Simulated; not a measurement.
# CaBr2: the cost of one run

Computed with an electronic-structure code (DFT PBE, scalar-relativistic, plane waves, PAW, unless a step's input says otherwise).

3 further runs of the same task are left out: 1 that didn't finish, 2 set aside as unsound or not needed.

**1. The structure to begin with**

The structure is orthorhombic, space group Pnnm (No. 58). The conventional cell has a = 6.710 Å, b = 6.969 Å, c = 4.387 Å, α = 90.00°, β = 90.00°, γ = 90.00°. Around Ca (site symmetry 2/m) lie 6 Br at 2.92 to 2.95 Å. Br (site symmetry m) is surrounded by 3 Ca at 2.92 to 2.95 Å.

Structure file:

```cif
data_structure
_symmetry_space_group_name_H-M 'P 1'
_symmetry_Int_Tables_number 1
_cell_length_a 6.7095
_cell_length_b 6.9692
_cell_length_c 4.3871
_cell_angle_alpha 90.000
_cell_angle_beta 90.000
_cell_angle_gamma 90.000
_cell_volume 205.14
loop_
_atom_site_label
_atom_site_type_symbol
_atom_site_fract_x
_atom_site_fract_y
_atom_site_fract_z
_atom_site_occupancy
Ca1 Ca 0.00000 0.00000 0.00000 1
Ca2 Ca 0.50000 0.50000 0.50000 1
Br1 Br 0.27560 0.32894 0.00000 1
Br2 Br 0.72440 0.67106 0.00000 1
Br3 Br 0.77560 0.17106 0.50000 1
Br4 Br 0.22440 0.82894 0.50000 1
```

This cell was relaxed beforehand with the same method: volume 34.19 Å³/atom, gap on the mesh 4.55 eV.

**2. The reference cell**

The reference gives a free energy of -14778.7416 eV, pressure -0.02 GPa, largest force 0.001 eV/Å and gap on the mesh 4.55 eV. It was computed beforehand with the settings of the runs below.

**3. The scan: a frozen normal mode**

Mode 4 of the phonon run on this cell, counted from the lowest, is frozen in: each atom moves by x times its row below, so x is the largest displacement.

```
atom      ux      uy     uz
 Ca1   0.000   0.000  0.000
 Ca2   0.000   0.000  0.000
 Br3  -0.686   0.727  0.000
 Br4   0.686  -0.727  0.000
 Br5  -0.686  -0.727  0.000
 Br6   0.686   0.727  0.000
```

**4. x = -0.400 Å**

File input.yaml:

```yaml
crystal:
  lattice:
    - [6.7095073291, 0.0, 0.0]
    - [0.0, 6.969217242, 0.0]
    - [0.0, 0.0, 4.3871435777]
  atoms:
    - { symbol: Ca, position: [0.0, 0.0, 0.0] }
    - { symbol: Ca, position: [0.5, 0.5, 0.5] }
    - { symbol: Br, position: [0.316515962, 0.2871917099, 0.0] }
    - { symbol: Br, position: [0.683484038, 0.7128082901, 0.0] }
    - { symbol: Br, position: [0.816515962, 0.2128082901, 0.5] }
    - { symbol: Br, position: [0.183484038, 0.7871917099, 0.5] }
basis:
  ecutwfc: 420
kpoints:
  mp_grid: { grid: [4, 4, 6] }
hamiltonian:
  xc: pbe
scf:
  occupations: { method: gaussian, width: 0.05 }
output:
  forces: true
  stress: true
  eigenvalues: true
```

Command:

```sh
> dft run input.yaml --threads 2 --pin off --max-ram 5120MiB --backend cpu --events-out ev --progress --plain --runs-dir out
```

What time and memory should one allow on 2 threads of Arm Neoverse V2, shared host?

About 6 s, with a peak of 0.49 GiB.
